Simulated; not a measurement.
# ZrB: what a guessed cell relaxes into, part 3 of 3

Where does this trial cell of ZrB go when cell and atoms are let free?

DFT PBE, scalar-relativistic, plane waves, PAW.

### 4 Spin check on a coarse mesh

input.yaml

```yaml
crystal:
  lattice:
    - [2.9861069447, 0.0, 0.0]
    - [-1.4930534724, 2.5860444726, 0.0]
    - [0.0, 0.0, 4.8053094525]
  atoms:
    - { symbol: Zr, position: [0.0, 0.0, 0.5], spin: 1.0 }
    - { symbol: B, position: [0.0, 0.0, 0.0] }
basis:
  ecutwfc: 420
kpoints:
  mp_grid: { grid: [6, 6, 4] }
hamiltonian:
  xc: pbe
scf:
  occupations: { method: gaussian, width: 0.1 }
  lower_state_search: "off"
output:
  forces: true
  stress: true
  eigenvalues: true
  populations: true
magnetization:
  spin_polarized: true
```

On the command line:

```bash
> dft run input.yaml --threads 1 --pin off --max-ram 2560MiB --backend cpu --events-out ev --progress --plain --runs-dir out
```

Standard output (excerpt; [...] marks lines left out):

```text
[...]
SCF converged after 19 iterations
Magnetization: 0.1809 μB (7.5905 up, 7.4095 down)
Absolute magnetization: 0.1809 μB (∫|ρ↑−ρ↓|, with the PAW one-centre terms)
Spin contamination: 0.0028 ħ² per cell (⟨S²⟩ above its minimum at these occupations)
Per-site moments (μB) at R_I (Å): [(0.02227651028219636, 0.9910950745781252), (0.08708857562990652, 0.9910950745781252)]
Free energy (F): -4336.597196 eV
[...]
        0.000000       0.000000       1.958221
  P = ⅓ Tr σ = -0.7026 GPa (-7.026 kbar)
--- Band table (eV; the first three rows and the last of 42) ---
  k-point 0 ↑: bands = ["-38.6461", "-16.7282", "-16.0137", "-16.0137", "1.3814", "6.8223", "8.7258", "11.3089", "11.3089", "14.3383", "14.3383", "14.9335"]
[...]
--- Löwdin populations: 2 sites ---
  site symbol       q [e]    m [muB]
     0     Zr     11.6848     0.0381
     1      B      3.2797     0.1399
  spilling = 0.002369 (of n_electrons = 15.000000)
```

Run time: 1 s. Hardware: 1 thread of AMD EPYC 9R45 (Zen 5), shared host; peak memory 0.34 GiB.

Site by site:

| atom | moment in the atom's sphere (μB) | Löwdin electrons |
| --- | --- | --- |
| Zr1 | 0.02 | 11.68 |
| B2 | 0.09 | 3.28 |

The same cell is solved with trial moments on Zr. The largest site moment that stays is 0.09 μB and the cell's total 0.18 μB. The workflow keeps spin only above 0.25 μB on a site, so the next run goes without spin.

### 5 Relaxation on the finer mesh

The end of the coarse run is made exact in the group found at a tolerance of 0.06 Å and reduced to its primitive cell.

input.yaml

```yaml
crystal:
  lattice:
    - [2.9861069447, 0.0, 0.0]
    - [-1.4930534724, 2.5860444726, 0.0]
    - [0.0, 0.0, 4.8053094525]
  atoms:
    - { symbol: Zr, position: [0.0, 0.0, 0.5] }
    - { symbol: B, position: [0.0, 0.0, 0.0] }
basis:
  ecutwfc: 420
kpoints:
  mp_grid: { grid: [24, 24, 12] }
hamiltonian:
  xc: pbe
scf:
  occupations: { method: gaussian, width: 0.1 }
output:
  forces: true
  stress: true
  eigenvalues: true
relax:
  adjacent_minimum: "off"
  f_tol: 0.01
  max_steps: 80
  cell: { stress_tol: 0.05 }
```

On the command line:

```bash
> dft run input.yaml --threads 1 --pin off --max-ram 2560MiB --backend cpu --events-out ev --progress --plain --runs-dir out
```

Standard output (excerpt; [...] marks lines left out):

```text
Warning: RAYON_NUM_THREADS=1 ignored (pool sized by the plan → 1); use --threads N
[...]
[... 4 set-up lines as earlier in the session ...]
[...]
Crystal: 2 atoms, lattice volume = 37.108 Å³
[...]
  F+E_penalty+E_count = -4336.59960756 eV   max|allowed force component| = 1.717e-29 eV/Å   (the final SCF, on the basis selected at the relaxed cell)
  cell:  # Å, volume = 36.5726 Å³
    - [2.965562456256618, 2.866892324812993e-11, 0.0]
    - [-1.482781228153137, 2.568252423613275, 0.0]
    - [0.0, 0.0, 4.801870909633694]
  atoms:
    - { symbol: Zr, position: [6.56090785632879e-40, -7.323819715987131e-51, 0.5000000000000001] }
    - { symbol: B, position: [-6.56090785632879e-40, 7.323819715987131e-51, 0.0] }
```

It took 17 s on 1 thread of AMD EPYC 9R45 (Zen 5), shared host; peak memory 0.54 GiB.

Relaxation path:

| step | E - E(step 1) (eV/cell) | largest force component (eV/Å) | pressure (GPa) | volume (Å³) |
| --- | --- | --- | --- | --- |
| 1 | 0.0000 | 0.0000 | -0.83 | 37.11 |
| 2 | -0.0001 | 0.0000 | 0.91 | 36.00 |
| 3 | -0.0020 | 0.0000 | -0.01 | 36.57 |
| 4 | -0.0018 | 0.0000 | -0.02 | 36.57 |

Step 1 is the start. Step 4 repeats the geometry before it on a plane-wave basis chosen anew for that cell, so its energy need not be comparable with the rows above. Step 2 was tried and not accepted.

|  | before | after | change |
| --- | --- | --- | --- |
| a (Å) | 2.986 | 2.966 | -0.7 % |
| b (Å) | 2.986 | 2.966 | -0.7 % |
| c (Å) | 4.805 | 4.802 | -0.1 % |
| volume (Å³/atom) | 18.55 | 18.29 | -1.4 % |
| shortest distance (Å) | 2.403 | 2.401 | -0.1 % |
| space group (0.01 Å) | P6/mmm | P6/mmm | same |

The run keeps the 24 symmetry operations of the start, so it could not have lowered the symmetry.

### 6 Summary of results

The summary covers parts 1 to 3. Changes of volume or cell count from the first structure of part 1.

| quantity | value |
| --- | --- |
| symmetry at the end (tolerance 0.05 Å) | space group P6/mmm (No. 191) |
| conventional cell | a = 2.966 Å, b = 2.966 Å, c = 4.802 Å, α = 90.00°, β = 90.00°, γ = 120.00° |
| volume | 18.29 Å³/atom |
| energy over the elements | +1.58 eV/atom |
| gap on the mesh | none (metal) |

What this shows: The symmetry goes from space group Cmmm (No. 65) to space group P6/mmm (No. 191), and the volume per atom grows by 67.9 % from the first guess. With a positive formation energy it can't be a ground state. No finished test with a distortion of lower symmetry is shown, so the end may be a saddle point. Other magnetic orders were not searched.
